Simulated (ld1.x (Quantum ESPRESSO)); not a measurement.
**A PAW potential for Er, from input to tests**

Aim: build the potential from the settings below, then test how well it stands in for the atom: other configurations, scattering, ghost states and the plane-wave cutoff that it needs.

Program: ld1.x (Quantum ESPRESSO) 7.5. Reference atom: PBEsol, scalar-relativistic, spherical and spin-unpolarised. All values are calculated.

**1. The design**

The settings as typed:

| Item | Value |
| --- | --- |
| element | erbium (Er, Z = 68) |
| type | PAW |
| frozen core | [Kr] 4d10 |
| valence charge | 22 |
| reference configuration | 4f12 5s2 5p6 5d0 6s2 6p0 |
| partial waves | 5s (bound): rcut 1.70, rcutus 2.15 bohr; 6s (bound): rcut 1.70, rcutus 2.15 bohr; 5p (bound): rcut 2.10, rcutus 2.35 bohr; 6p (bound, empty): rcut 2.10, rcutus 2.35 bohr; 5d (bound, empty): rcut 2.05, rcutus 2.85 bohr; 5d channel at 0.3 Ry: rcut 2.05, rcutus 2.85 bohr; 4f (bound): rcut 0.65, rcutus 0.90 bohr; 4f channel at 2.6 Ry: rcut 0.65, rcutus 0.90 bohr |
| local potential | all-electron potential smoothed inside 1.75 bohr (lloc = -2) |
| core correction | not asked for |
| augmentation charge | BESSEL, radius 0.55 bohr |

**2. Generating the potential**

Contents of Er.in:

```
 &input
   title='Er', zed=68., rel=1, dft='PBESOL', iswitch=3,
   config='[Xe] 4f12 5d0 6s2 6p0',
   nld=4, rlderiv=3.10, eminld=-6.0, emaxld=5.0, deld=0.02
 /
 &inputp
   pseudotype=3, lpaw=.true., tm=.true., lloc=-2, rcloc=1.75,
   nlcc=.false.,
   which_augfun='BESSEL', rmatch_augfun=0.55,
   file_pseudopw='Er.UPF', file_wfcaegen='ae.wfc', file_wfcncgen='nc.wfc', file_beta='beta', file_chi='chi', file_wfcusgen='us.wfc'
 /
8
5S  1  0   2.00   0.00  1.70  2.15  0.0
6S  2  0   2.00   0.00  1.70  2.15  0.0
5P  2  1   6.00   0.00  2.10  2.35  0.0
6P  3  1   0.00   0.00  2.10  2.35  0.0
5D  3  2   0.00   0.00  2.05  2.85  0.0
5D  3  2   0.00   0.30  2.05  2.85  0.0
4F  4  3  12.00   0.00  0.65  0.90  0.0
4F  4  3   0.00   2.60  0.65  0.90  0.0
 &test
   configts(1)='4f12 5s2 5p6 5d0 6s2 6p0'
 /
```

Run with:

```console
$ ld1.x < Er.in > Er.out
```

Output in Er.out (without the banner and most projector matrices):

```text
     Program LD1 v.7.5
     --------------------------- All-electron run ----------------------------

     Er
     scalar relativistic calculation

     atomic number is 68.00
     dft =PBESOL   lsd =0 sic =0 latt =0  beta=0.20 tr2=1.0E-14
     Exchange-correlation= PBESOL
                           (   1   4  10   8   0   0   0)
     mesh =1267 r(mesh) = 100.03222 a.u. xmin = -7.00 dx = 0.01250
     1 Ry =  13.60569312 eV, c = 137.03599908

     n l     nl                  e(Ry)          e(Ha)          e(eV)
     1 0     1S 1( 2.00)     -4215.4668     -2107.7334    -57354.3471
     2 0     2S 1( 2.00)      -708.2015      -354.1007     -9635.5719
     2 1     2P 1( 6.00)      -626.4131      -313.2065     -8522.7840
     3 0     3S 1( 2.00)      -158.6633       -79.3317     -2158.7247
     3 1     3P 1( 6.00)      -133.7893       -66.8947     -1820.2966
     4 0     4S 1( 2.00)       -31.2759       -15.6379      -425.5296
     4 1     4P 1( 6.00)       -23.0954       -11.5477      -314.2293
     3 2     3D 1(10.00)      -102.6543       -51.3272     -1396.6829
     5 0     5S 1( 2.00)        -3.8149        -1.9074       -51.9044
     5 1     5P 1( 6.00)        -1.9415        -0.9708       -26.4156
     4 2     4D 1(10.00)       -12.1437        -6.0718      -165.2234
     4 3     4F 1(12.00)        -0.2338        -0.1169        -3.1809
     5 2     5D 1( 0.00)        -0.0683        -0.0342        -0.9299
     6 0     6S 1( 2.00)        -0.2829        -0.1414        -3.8485
     6 1     6P 1( 0.00)        -0.0818        -0.0409        -1.1130

     final scf error:  7.0E-15 reached in  32 iterations

     Etot =  -26164.364000 Ry,  -13082.182000 Ha, -355984.307337 eV

     Ekin =   28368.244532 Ry,   14184.122266 Ha,  385969.629546 eV
     Encl =  -64225.607752 Ry,  -32112.803876 Ha, -873833.909714 eV
     Eh   =   10239.858963 Ry,    5119.929481 Ha,  139320.378668 eV
     Exc  =    -546.859743 Ry,    -273.429871 Ha,   -7440.405838 eV

     normalization and overlap integrals

     s(1S/1S) =  1.000000  <r> =   0.0204  <r2> =    0.0006  r(max) =   0.0128
     s(2S/2S) =  1.000000  <r> =   0.0865  <r2> =    0.0088  r(max) =   0.0728
     s(2P/2P) =  1.000000  <r> =   0.0767  <r2> =    0.0072  r(max) =   0.0596
     s(3S/3S) =  1.000000  <r> =   0.2254  <r2> =    0.0581  r(max) =   0.2081
     s(3P/3P) =  1.000000  <r> =   0.2246  <r2> =    0.0585  r(max) =   0.2030
     s(4S/4S) =  1.000000  <r> =   0.5082  <r2> =    0.2917  r(max) =   0.4750
     s(4P/4P) =  1.000000  <r> =   0.5392  <r2> =    0.3309  r(max) =   0.4931
     s(3D/3D) =  1.000000  <r> =   0.2038  <r2> =    0.0488  r(max) =   0.1662
     s(5S/5S) =  1.000000  <r> =   1.2529  <r2> =    1.7701  r(max) =   1.1113
     s(5P/5P) =  1.000000  <r> =   1.4969  <r2> =    2.5603  r(max) =   1.2751
     s(4D/4D) =  1.000000  <r> =   0.5839  <r2> =    0.3960  r(max) =   0.5120
     s(4F/4F) =  1.000000  <r> =   0.8326  <r2> =    0.9766  r(max) =   0.5120
     s(5D/5D) =  1.000000  <r> =   3.6254  <r2> =   17.2824  r(max) =   2.1022
     s(6S/6S) =  1.000000  <r> =   4.0003  <r2> =   18.2613  r(max) =   3.3804
     s(6P/6P) =  1.000000  <r> =   5.8299  <r2> =   39.4844  r(max) =   4.6786

     ------------------------ End of All-electron run ------------------------

     --------------------- Generating PAW atomic setup --------------------

      Generating local potential from pseudized AE potential:
      Matching radius rcloc =   1.7500
      Enforcing V''(0)=0 (lloc=-2)

      Local pseudo, rcloc= 1.743 Estimated cut-off energy=    10.48 Ry

      Computing core charge for PAW:

       r > 0.67 : true rho core
       r < 0.67 : rho core = a sin(br)/r    a=  71.10  b=   3.80

      Integrated core pseudo-charge :  17.92
      Wfc-us  5S rcutus= 2.129  Estimated cut-off energy=    12.30 Ry
      Wfc-us  6S rcutus= 2.129  Estimated cut-off energy=    24.95 Ry
      Wfc-us  5P rcutus= 2.353  Estimated cut-off energy=    15.35 Ry
      Wfc-us  6P rcutus= 2.353  Estimated cut-off energy=    28.25 Ry
      Wfc-us  5D rcutus= 2.873  Estimated cut-off energy=    13.62 Ry
      Wfc-us  5D rcutus= 2.873  Estimated cut-off energy=    15.17 Ry
      Wfc-us  4F rcutus= 0.910  Estimated cut-off energy=   189.36 Ry
      Wfc-us  4F rcutus= 0.910  Estimated cut-off energy=   215.09 Ry

     Required augmentation: BESSEL   radius:    0.550000
     Suggested rho cutoff for augmentation: 507.68 Ry

     Estimated PAW energy = -877.706202 Ryd

     The PAW screened D coefficients
     2.22380     1.61837     0.00000     0.00000     0.00000     0.00000
     0.00000     0.00000
     1.61837     0.65231     0.00000     0.00000     0.00000     0.00000
     0.00000     0.00000
     0.00000     0.00000    -0.33823     0.21852     0.00000     0.00000
     0.00000     0.00000
     0.00000     0.00000     0.21852     0.01948     0.00000     0.00000
     0.00000     0.00000
     0.00000     0.00000     0.00000     0.00000    -0.03053    -0.01593
     0.00000     0.00000
     0.00000     0.00000     0.00000     0.00000    -0.01593    -0.00210
     0.00000     0.00000
     0.00000     0.00000     0.00000     0.00000     0.00000     0.00000
   -12.87595    -6.95003
     0.00000     0.00000     0.00000     0.00000     0.00000     0.00000
    -6.95003    -4.02702

     The PAW descreened D coefficients (US)
    -4.69098    -4.64957     0.00000     0.00000     0.00000     0.00000
     0.00000     0.00000
    -4.64957    -2.93573     0.00000     0.00000     0.00000     0.00000
     0.00000     0.00000
     0.00000     0.00000     3.30431    -2.19194     0.00000     0.00000
     0.00000     0.00000
     0.00000     0.00000    -2.19194    -1.60314     0.00000     0.00000
     0.00000     0.00000
     0.00000     0.00000     0.00000     0.00000     2.16953     2.01336
     0.00000     0.00000
     0.00000     0.00000     0.00000     0.00000     2.01336     1.85501
     0.00000     0.00000
     0.00000     0.00000     0.00000     0.00000     0.00000     0.00000
    -7.32050    -3.24281
     0.00000     0.00000     0.00000     0.00000     0.00000     0.00000
    -3.24281    -1.49465

     ------------------- End of pseudopotential generation -------------------

     [... the all-electron block is printed once more ...]


     Computing logarithmic derivative in   3.11666
     Computing logarithmic derivative in   3.11666
     Computing the partial wave expansion
     R is outside the sphere for l=    0 j= 0.00
     R is outside the sphere for l=    0 j= 0.00
     R is outside the sphere for l=    1 j= 0.00
     R is outside the sphere for l=    1 j= 0.00
     R is outside the sphere for l=    2 j= 0.00
     R is outside the sphere for l=    2 j= 0.00
     R is outside the sphere for l=    3 j= 0.00
     R is outside the sphere for l=    3 j= 0.00

     ---------------------- Testing the pseudopotential ----------------------

     Er
     scalar relativistic calculation

     atomic number is 68.00   valence charge is 22.00
     dft = SLA  PW   PSX  PSC   lsd =0 sic =0 latt =0  beta=0.20 tr2=1.0E-14
     mesh =1267 r(mesh) = 100.03222 xmin = -7.00 dx = 0.01250

     n l     nl             e AE (Ry)        e PS (Ry)    De AE-PS (Ry)
     4 3     4F   1(12.00)       -0.23379       -0.23411        0.00032
     1 0     5S   1( 2.00)       -3.81490       -3.81509        0.00019
     2 1     5P   1( 6.00)       -1.94151       -1.94173        0.00021
     3 2     5D   1( 0.00)       -0.06835       -0.06845        0.00010
     2 0     6S   1( 2.00)       -0.28286       -0.28291        0.00005
     3 1     6P   1( 0.00)       -0.08180       -0.08185        0.00004

     eps = 7.5E-15  iter = 13

     Etot =  -26164.364000 Ry,  -13082.182000 Ha, -355984.307337 eV
     Etotps =  -877.706205 Ry,    -438.853102 Ha,  -11941.801271 eV

     Ekin =     716.903342 Ry,     358.451671 Ha,    9753.966872 eV
     Encl =   -1421.115578 Ry,    -710.557789 Ha,  -19335.262450 eV
     Ehrt =     373.365269 Ry,     186.682635 Ha,    5079.893277 eV
     Ecxc =    -546.859238 Ry,    -273.429619 Ha,   -7440.398971 eV

     ---------------------- End of pseudopotential test ----------------------
```

Run time: 2 s. Hardware: 1 thread of Neoverse-V2, shared host. (Generation and the later configuration tests together.)

Partial waves on a coarse radial grid (AE all-electron, PS pseudo):

```
r (bohr)    6p AE    6p PS    6s AE    6s PS
   0.143  -0.0616  -0.0173   0.0906   0.1879
   0.285   0.0293  -0.0650  -0.0542   0.3522
   0.428   0.0984  -0.1336  -0.1457   0.4764
   0.570   0.0431  -0.2079  -0.0218   0.5467
   0.713  -0.0487  -0.2739   0.1330   0.5604
   0.855  -0.1224  -0.3181   0.2262   0.5215
   0.998  -0.1640  -0.3333   0.2478   0.4402
   1.140  -0.1751  -0.3178   0.2142   0.3321
   1.283  -0.1628  -0.2758   0.1455   0.2106
   1.425  -0.1345  -0.2160   0.0595   0.0903
   1.568  -0.0957  -0.1472  -0.0328  -0.0220
   1.710  -0.0516  -0.0790  -0.1225  -0.1205
   1.853  -0.0048  -0.0159  -0.2061  -0.2064
   1.995   0.0420   0.0390  -0.2801  -0.2803
   2.138   0.0879   0.0876  -0.3446  -0.3446
   2.280   0.1313   0.1313  -0.3987  -0.3987
   2.423   0.1724   0.1724  -0.4436  -0.4436
   2.565   0.2104   0.2104  -0.4795  -0.4795
   2.708   0.2456   0.2456  -0.5077  -0.5077
   2.850   0.2775   0.2775  -0.5288  -0.5288
   2.992   0.3065   0.3065  -0.5437  -0.5437
   3.135   0.3328   0.3328  -0.5533  -0.5533
   3.278   0.3561   0.3561  -0.5580  -0.5580
   3.420   0.3766   0.3766  -0.5586  -0.5586
   3.563   0.3944   0.3944  -0.5554  -0.5554
   3.705   0.4096   0.4096  -0.5492  -0.5492
```

**3. Transferability test**

Contents of Er.test.in:

```
 &input
   title='Er', zed=68., rel=1, dft='PBESOL', iswitch=2,
   config='[Xe] 4f12 5d0 6s2 6p0'
 /
 &test
   file_pseudo='Er.UPF', nconf=8,
   configts(1)='4f12 5s2 5p6 5d0 6s2 6p0',
   configts(2)='4f12 5s2 5p6 5d0 6s1 6p0',
   configts(3)='4f12 5s2 5p6 5d0 6s0 6p0',
   configts(4)='4f11 5s2 5p6 5d0 6s0 6p0',
   configts(5)='4f12 5s2 5p5 5d0 6s2 6p0',
   configts(6)='4f11 5s2 5p6 5d1 6s2 6p0',
   configts(7)='4f12 5s1 5p6 5d0 6s2 6p0',
   configts(8)='4f11 5s2 5p6 5d1 6s1 6p0'
 /
```

Run with:

```console
$ ld1.x < Er.test.in > Er.test.out
```

Er.test.out, the pseudopotential blocks:

```text
     ---------------------- Testing the pseudopotential ----------------------

     Er
     scalar relativistic calculation

     atomic number is 68.00   valence charge is 22.00
     dft =SLA  PW   PSX  PSC   lsd =0 sic =0 latt =0  beta=0.20 tr2=1.0E-14
     mesh =1267 r(mesh) = 100.03222 xmin = -7.00 dx = 0.01250

     n l     nl             e AE (Ry)        e PS (Ry)    De AE-PS (Ry)
     4 3     4F   1(12.00)       -0.23379       -0.23411        0.00032
     1 0     5S   1( 2.00)       -3.81490       -3.81509        0.00019
     2 1     5P   1( 6.00)       -1.94151       -1.94173        0.00021
     3 2     5D   1( 0.00)       -0.06835       -0.06845        0.00010
     2 0     6S   1( 2.00)       -0.28286       -0.28291        0.00005
     3 1     6P   1( 0.00)       -0.08180       -0.08185        0.00004

     eps = 6.9E-15  iter = 13

     Etot =  -26164.364000 Ry,  -13082.182000 Ha, -355984.307337 eV
     Etotps =  -877.706205 Ry,    -438.853102 Ha,  -11941.801271 eV

     Ekin =     716.903342 Ry,     358.451671 Ha,    9753.966872 eV
     Encl =   -1421.115578 Ry,    -710.557789 Ha,  -19335.262449 eV
     Ehrt =     373.365269 Ry,     186.682635 Ha,    5079.893277 eV
     Ecxc =    -546.859238 Ry,    -273.429619 Ha,   -7440.398971 eV

     ---------------------- End of pseudopotential test ----------------------

     ---------------------- Testing the pseudopotential ----------------------

     Er
     [...]
     n l     nl             e AE (Ry)        e PS (Ry)    De AE-PS (Ry)
     4 3     4F   1(12.00)       -0.71843       -0.70513       -0.01330  !
     1 0     5S   1( 2.00)       -4.30514       -4.30285       -0.00228
     2 1     5P   1( 6.00)       -2.43066       -2.42398       -0.00667  !
     3 2     5D   1( 0.00)       -0.49095       -0.48799       -0.00296
     2 0     6S   1( 1.00)       -0.66483       -0.66704        0.00222
     3 1     6P   1( 0.00)       -0.39962       -0.40056        0.00094

     eps = 1.1E-15  iter = 29

     Etot =  -26163.893940 Ry,  -13081.946970 Ha, -355977.911851 eV
     Etotps =  -877.235146 Ry,    -438.617573 Ha,  -11935.392187 eV
     dEtot_ae =       0.470060 Ry
     dEtot_ps =       0.471059 Ry,   Delta E=      -0.000999 Ry

     [...]
     ---------------------- End of pseudopotential test ----------------------

     ---------------------- Testing the pseudopotential ----------------------

     Er
     [...]
     n l     nl             e AE (Ry)        e PS (Ry)    De AE-PS (Ry)
     4 3     4F   1(12.00)       -1.28364       -1.35588        0.07224  !
     1 0     5S   1( 2.00)       -4.87784       -4.90620        0.02836  !
     2 1     5P   1( 6.00)       -2.99913       -3.03805        0.03892  !
     3 2     5D   1( 0.00)       -0.98540       -1.00618        0.02078  !
     2 0     6S   1( 0.00)       -1.07996       -1.08425        0.00429
     3 1     6P   1( 0.00)       -0.74469       -0.72740       -0.01729  !

     eps = 7.3E-15  iter = 33

     Etot =  -26163.023845 Ry,  -13081.511923 Ha, -355966.073611 eV
     Etotps =  -876.396318 Ry,    -438.198159 Ha,  -11923.979352 eV
     dEtot_ae =       1.340154 Ry
     dEtot_ps =       1.309887 Ry,   Delta E=       0.030267 Ry

     [...]
     ---------------------- End of pseudopotential test ----------------------
```

5 tests gave no usable energy difference (4f11 5s2 5p6 5d0 6s0 6p0; 4f12 5s2 5p5 5d0 6s2 6p0; 4f11 5s2 5p6 5d1 6s2 6p0; 4f12 5s1 5p6 5d0 6s2 6p0; others); the test run stopped with "negative rho".

Energies count from the reference configuration 4f12 5s2 5p6 5d0 6s2 6p0; the error is all-electron less pseudo.

| valence configuration | charge | ΔE all-electron (eV) | error AE − PS (meV) |
| --- | --- | --- | --- |
| 4f12 5s2 5p6 5d0 6s1 6p0 | +1 | 6.395 | -14 |
| 4f12 5s2 5p6 5d0 6s0 6p0 | +2 | 18.234 | +412 |

**4. Logarithmic derivatives**

Taken from the files of the generation run. The phase is arctan(r·u′/u) with u = r·R, unwrapped, with energies in Ry. A pole is an energy at which the radial function vanishes at the test radius. The pseudo phase is shifted by a multiple of π to meet the all-electron one at the reference energy. Levels narrower than the energy grid can be missing from the poles. Left out: p, where the overlap operator is not positive , so their phases aren't trusted. The last column is the largest difference on the grid between −1 and +1 Ry.

| channel | radius (bohr) | reference (Ry) | poles AE | poles PS | window around the reference with phases within 0.05 rad (Ry) | largest difference near zero (rad) |
| --- | --- | --- | --- | --- | --- | --- |
| s | 3.12 | -0.28 | -3.80, 1.70 | -3.80, 1.67 | below 3.2 | 0.002 |
| d | 3.12 | -0.07 | 0.57 | 0.57, 4.62 | below 2.1 | 0.001 |
| f | 3.12 | -0.23 | -0.21, 3.17 | -0.22, 3.17 | the whole range | 0.002 |

Phases (rad) along the scan:

```
E (Ry)    f AE    f PS    s AE    s PS
 -6.00   1.446   1.446   1.430   1.430
 -5.48   1.441   1.441   1.422   1.422
 -4.96   1.436   1.436   1.411   1.411
 -4.44   1.429   1.429   1.397   1.397
 -3.92   1.421   1.421   1.332   1.331
 -3.40   1.412   1.412  -1.752  -1.752
 -2.88   1.401   1.401  -1.780  -1.780
 -2.36   1.387   1.387  -1.812  -1.812
 -1.84   1.370   1.370  -1.859  -1.859
 -1.32   1.346   1.346  -1.942  -1.942
 -0.80   1.308   1.308  -2.129  -2.130
 -0.28   1.049   1.047  -2.830  -2.830
  0.24  -1.927  -1.927  -4.146  -4.147
  0.76  -2.113  -2.113  -4.518  -4.519
  1.28  -2.746  -2.746  -4.650  -4.653
  1.80  -4.091  -4.091  -4.724  -4.729
  2.32  -4.507  -4.507  -4.781  -4.792
  2.84  -4.654  -4.654  -4.838  -4.863
  3.36  -4.742  -4.741  -4.913  -4.989
  3.88  -4.818  -4.818  -5.046  -5.495
  4.40  -4.920  -4.920  -5.435  -7.369
  4.92  -5.155  -5.150  -6.822  -7.709
```

**5. Cutoff and ghost test in a Bessel basis**

A separate test, outside the generator: the pseudo-atom's Hamiltonian at the reference potential is diagonalised in spherical Bessel functions j_l(qr) that vanish at 20 bohr, with q² up to the cutoff.

No cutoffs are read. The overlap operator is not positive in p (lowest eigenvalue -0.466), so the test is not defined there. The ghost test is not conclusive.

**6. Summary of results**

| quantity | value |
| --- | --- |
| cutoffs | not determined |
| bound ghosts | not determined |
| largest test error (AE − PS) | +412 meV, for 4f12 5s2 5p6 5d0 6s0 6p0 (5 tests unsolved) |
| largest phase difference near zero energy, channels read | 0.002 rad |
| lowest eigenvalue of the overlap (Bessel basis) | -0.466 (p) |

**Reading.** The overlap operator is not positive definite in p, so a plane-wave run would break down once the basis is large enough. By total energies transferability is poor: the largest error is 412 meV on 18.2 eV, for 4f12 5s2 5p6 5d0 6s0 6p0. The test run broke off, so later configurations gave nothing; the verdict rests on few tests. No cutoffs are read. Ghosts could not be judged. Near zero energy the phases of the channels with partial waves that could be evaluated agree within 0.002 rad. All of this concerns the isolated atom, not yet a solid.
